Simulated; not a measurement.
**CHBrClFO: single points with varied inputs**

Program: an electronic-structure code, Gaussian basis. Level of theory: the settings change from run to run. These are calculated values, not measurements.

**1. The molecule**

The structure was relaxed beforehand with PBE0-D4/def2-TZVP.

6 atoms, charge 0, spin multiplicity 1.

Atoms are counted from 1 here; the program's logs count them from 0.

Bond lengths: O1–C2 1.343 Å, O1–H6 0.967 Å, C2–F3 1.346 Å, C2–Cl4 1.785 Å, C2–Br5 1.932 Å. Angles: C2–O1–H6 108.8°, O1–C2–F3 111.3°, O1–C2–Cl4 112.1°, O1–C2–Br5 107.8°, F3–C2–Cl4 106.5°, F3–C2–Br5 108.4°, Cl4–C2–Br5 110.7°.

**2. B97M-V/x2c-TZVPPall**

This run has high accuracy.

The input, in.yaml:

```yaml
crystal:
  periodic: [false, false, false]
  atoms:
    - {symbol: O, position_ang: [-0.697155, -0.644229, -0.643789]}
    - {symbol: C, position_ang: [0.231457, 0.055010, 0.028473]}
    - {symbol: F, position_ang: [0.836158, -0.705183, 0.960808]}
    - {symbol: Cl, position_ang: [-0.471468, 1.451123, 0.890932]}
    - {symbol: Br, position_ang: [1.565215, 0.638049, -1.241805]}
    - {symbol: H, position_ang: [-1.422208, -0.858669, -0.040819]}
basis:
  gaussian: {orbitals: x2c-TZVPPall}
hamiltonian: {xc: {name: B97M-V}}
accuracy: high
```

Started as:

```
$ dft run in.yaml --threads 4 --pin off --events-out ev --progress --plain --max-ram 10444MiB
```

What time and memory should one allow on 4 threads of Arm Neoverse V1, shared host?

About 32 s, with a peak of 1.1 GiB.
